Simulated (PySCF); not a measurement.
# TlI (thallium iodide): levels of theory compared

Wanted: a comparison of 4 runs (BHLYP/def2-TZVPP, PBE0/def2-TZVPP, TPSS/def2-TZVPP, wB97M-V/def2-TZVPP) of TlI (thallium iodide). Input form: a Python script.

The calculation is run with PySCF 2.14.0.

3 further runs of the same task are left out: 3 set aside as unsound or not needed. Runs told in other sessions of the task aren't counted.

## Step 1: The structure to begin with

TlI has 2 atoms, charge 0, and is taken as a singlet. SMILES: `[I][Tl]`. The shape comes from GFN2-xTB, which is rough for such elements, and wasn't checked as a minimum.

Bond lengths: I1–Tl2 2.824 Å.

## Step 2: The energy at BHLYP/def2-TZVPP (core potential) (run 1)

Input file job.py:

```python
from pyscf import gto, dft

system = gto.M(
    atom='I 0.000000 0.000000 0.000000; Tl 0.000000 0.000000 2.824060',
    basis='def2-tzvpp',
    verbose=3,
    max_memory=1860,
    ecp={'I': 'def2-svp', 'Tl': 'def2-svp'},
    spin=0,
)

ks = dft.RKS(system)
ks.xc = 'bhandhlyp'
ks.grids.level = 5
ks.conv_tol = 1e-10
ks.kernel()
if not ks.converged:
    ks = ks.newton().run(ks.mo_coeff, ks.mo_occ)

e_final = ks.e_tot
print('E(%s) = %.9f' % ('BHLYP', e_final))
```

Run with:

```bash
OMP_NUM_THREADS=1 python job.py
```

Output:

```text
converged SCF energy = -470.140185049443
E(BHLYP) = -470.140185049
```

Run time: 17 s. Hardware: 1 thread of Arm Neoverse N1, shared host; peak memory 0.48 GiB.

## Step 3: The energy at PBE0/def2-TZVPP (core potential) (run 2)

Input file job.py:

```python
# thallium iodide
from pyscf import gto, dft

mol = gto.Mole()
mol.atom = 'I 0.000000 0.000000 0.000000; Tl 0.000000 0.000000 2.824060'
mol.ecp = {'I': 'def2-svp', 'Tl': 'def2-svp'}
mol.verbose = 3
mol.charge = 0
mol.max_memory = 1860
mol.basis = 'def2-tzvpp'
mol.spin = 0
mol.build()

calc0 = dft.RKS(mol, xc='pbe0')
calc0.conv_tol = 1e-10
calc0.grids.level = 5
calc0.kernel()
if not calc0.converged:
    calc0 = calc0.newton().run(calc0.mo_coeff, calc0.mo_occ)

e_tot = calc0.e_tot
print('E = %.10f Eh' % e_tot)
```

Run with:

```bash
OMP_NUM_THREADS=1 python job.py
```

Output:

```text
converged SCF energy = -470.323762173577
E = -470.3237621736 Eh
```

Run time: 17 s. Hardware: 1 thread of Arm Neoverse N1, shared host; peak memory 0.48 GiB.

Run 3 isn't shown in full; the table further down has it.

## Step 4: The energy at wB97M-V/def2-TZVPP (core potential) (run 4)

Input file input.xyz:

```xyz
2
ITl
I      0.000000     0.000000     0.000000
Tl     0.000000     0.000000     2.824060
```

Input file calc.py:

```python
# thallium iodide
from pyscf import gto, dft

mol = gto.M(
    atom='input.xyz',
    spin=0,
    verbose=3,
    ecp='def2-svp',
    max_memory=1860,
    basis='def2-tzvpp',
)

mf = dft.RKS(mol, xc='wb97m-v')
mf.conv_tol = 1e-10
mf.grids.level = 5
mf.nlcgrids.level = 1
mf.kernel()
if not mf.converged:
    mf = mf.newton().run(mf.mo_coeff, mf.mo_occ)

e_final = mf.e_tot
print('E(%s) = %.9f' % ('WB97M-V', e_final))
```

Run with:

```bash
OMP_NUM_THREADS=1 python calc.py
```

Output:

```text
converged SCF energy = -470.211389698003
E(WB97M-V) = -470.211389698
```

It took 86 s on 1 thread of Arm Neoverse N1, shared host; peak memory 0.55 GiB.

## Step 5: All runs side by side

```csv
run,level,nlc grid,energy (Eh),dipole moment (D),HOMO energy (eV),LUMO energy (eV),wall time
1,BHLYP/def2-TZVPP (core potential),–,-470.140185,4.62,-7.66,-1.35,17 s
2,PBE0/def2-TZVPP (core potential),–,-470.323762,4.43,-6.90,-1.91,17 s
3,TPSS/def2-TZVPP (core potential),–,-470.154904,4.27,-5.98,-2.41,30 s
4,wB97M-V/def2-TZVPP (core potential),1,-470.211390,4.62,-8.76,-0.46,86 s
```

## Step 6: Summary of results

| quantity | value |
| --- | --- |
| run 4: total energy | -470.21139 Eh |
| run 4: dipole moment | 4.62 D |
| run 4: HOMO energy | -8.76 eV |
| run 4: LUMO energy | -0.46 eV |
| run 4: HOMO–LUMO gap | 8.30 eV |

The dipole moment (its size) runs from 4.27 D (TPSS/def2-TZVPP) to 4.62 D (wB97M-V/def2-TZVPP). The HOMO–LUMO gap runs from 3.57 eV (TPSS/def2-TZVPP) to 8.30 eV (wB97M-V/def2-TZVPP). Totals of different functionals can't be ranked against each other. All runs together took 2.5 min, the longest 86 s.
